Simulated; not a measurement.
# Er(OMe)3 (C₃H₉ErO₃): rung by rung

An exercise on one series of results from a longer session: the logs are not shown, and one member is left open.

Computed with an electronic-structure code, Gaussian basis. Level: as each input shows.

Levels to be run: PBE-D4/def2-TZVP, r2SCAN-D4/def2-TZVP, revPBE-D4/def2-TZVP, PBE-D4/def2-SVP, PBE0-D4/def2-SVP, MP2/def2-TZVP, RPA/def2-TZVP.

1 further run of the same task is left out (it didn't finish). Runs told in other sessions of the task aren't counted.

### The structure

The quartet was relaxed beforehand with PBE-D4/def2-SVP.

16 atoms, charge 0, spin multiplicity 4.

Atoms are counted from 1 here; the program's logs count them from 0.

Bond lengths: Er1–O2 2.019 Å, Er1–O7 2.018 Å, Er1–O12 2.019 Å, O2–C3 1.385 Å, C3–H4 1.119 Å, C3–H5 1.119 Å, C3–H6 1.118 Å, O7–C8 1.386 Å, C8–H9 1.119 Å, C8–H10 1.119 Å, C8–H11 1.119 Å, O12–C13 1.385 Å, C13–H14 1.119 Å, C13–H15 1.119 Å, C13–H16 1.118 Å. Angles: O2–Er1–O7 116.3°, O2–Er1–O12 116.5°, O7–Er1–O12 116.2°, Er1–O2–C3 175.3°, O2–C3–H4 112.4°, O2–C3–H5 112.1°, O2–C3–H6 112.3°, H4–C3–H5 106.5°, H4–C3–H6 106.7°, H5–C3–H6 106.5°, Er1–O7–C8 174.6°, O7–C8–H9 112.2°, O7–C8–H10 112.2°, O7–C8–H11 112.2°, H9–C8–H10 106.6°, H9–C8–H11 106.6°, H10–C8–H11 106.6°, Er1–O12–C13 174.8° and more.

Er takes a core potential in the def2 sets. No spin-orbit coupling is included.

PBE0-D4/def2-TZVP was run before; its log isn't repeated, and its numbers join the tables.

The first run:

start.molden holds the orbitals of an earlier run on this state, given as this run's starting guess.

Input file in.yaml:

```yaml
crystal:
  periodic: [false, false, false]
  atoms:
    - {symbol: Er, position_ang: [0.225727, -0.357394, -0.573512]}
    - {symbol: O, position_ang: [1.985005, 0.107910, 0.300874]}
    - {symbol: C, position_ang: [3.135201, 0.505137, 0.962822]}
    - {symbol: H, position_ang: [3.844986, 1.052112, 0.293083]}
    - {symbol: H, position_ang: [3.701124, -0.364132, 1.382134]}
    - {symbol: H, position_ang: [2.915426, 1.186072, 1.822365]}
    - {symbol: O, position_ang: [-0.768299, 1.165264, -1.449549]}
    - {symbol: C, position_ang: [-1.530671, 2.210047, -1.946792]}
    - {symbol: H, position_ang: [-1.474165, 2.282322, -3.061547]}
    - {symbol: H, position_ang: [-1.201923, 3.201423, -1.546105]}
    - {symbol: H, position_ang: [-2.613884, 2.103698, -1.687563]}
    - {symbol: O, position_ang: [-0.907029, -1.741568, 0.362690]}
    - {symbol: C, position_ang: [-1.655564, -2.633060, 1.113885]}
    - {symbol: H, position_ang: [-1.040263, -3.481136, 1.506183]}
    - {symbol: H, position_ang: [-2.485325, -3.091811, 0.520092]}
    - {symbol: H, position_ang: [-2.130346, -2.144874, 2.000941]}
basis:
  gaussian: {orbitals: def2-TZVP, initial_orbitals: start.molden}
magnetization: {spin_polarized: true, initial_magnetization: 3}
hamiltonian: {xc: pbe, dispersion: d4}
scf: {omitted_lower_state_checks: [starts]}
output: {orbitals: {seedname: orbitals}}
```

Started as:

```
$ dft run in.yaml --threads 4 --pin off --events-out ev --progress --plain --max-ram 6963MiB
```

Among the steps run: PBE-D4/def2-TZVP; r2SCAN-D4/def2-TZVP; revPBE-D4/def2-TZVP; PBE-D4/def2-SVP; PBE0-D4/def2-SVP; MP2/def2-TZVP; RPA/def2-TZVP.

One of the session's tables, all rows but one given; the rest of the session is left out.

It belongs to the step «Levels side by side». 

| level | HOMO (eV) | LUMO (eV) | gap (eV) |
| --- | --- | --- | --- |
| PBE-D4/def2-SVP | -5.26 | -3.94 | 1.33 |
| PBE-D4/def2-TZVP | -5.51 | -4.21 | 1.30 |
| revPBE-D4/def2-TZVP | -5.46 | -4.14 | 1.32 |
| r2SCAN-D4/def2-TZVP | -5.79 | -2.52 | 3.27 |
| PBE0-D4/def2-SVP | -6.79 | -1.41 | 5.38 |
| PBE0-D4/def2-TZVP | ? | ? | ? |

Q: Estimate the row for PBE0-D4/def2-TZVP from the others.

The run gave: HOMO (eV): -7.00; LUMO (eV): -1.56; gap (eV): 5.44. In the column «HOMO (eV)» it is the lowest.

Run times: 8 timed runs behind this (inputs of 16 atoms) took 37 s to 18 min of wall time each (median 99 s), on 4 threads of Arm Neoverse V1. Of these: PBE-D4/def2-SVP single point, 37 s; revPBE-D4/def2-TZVP single point, 58 s; PBE-D4/def2-TZVP single point, 87 s; MP2/def2-TZVP single point, 2.6 min; r2SCAN-D4/def2-TZVP single point, 3.8 min; PBE0-D4/def2-TZVP single point, 18 min. The times give a sense of scale, and aren't a controlled comparison. The hosts were shared, and the program was a development build.
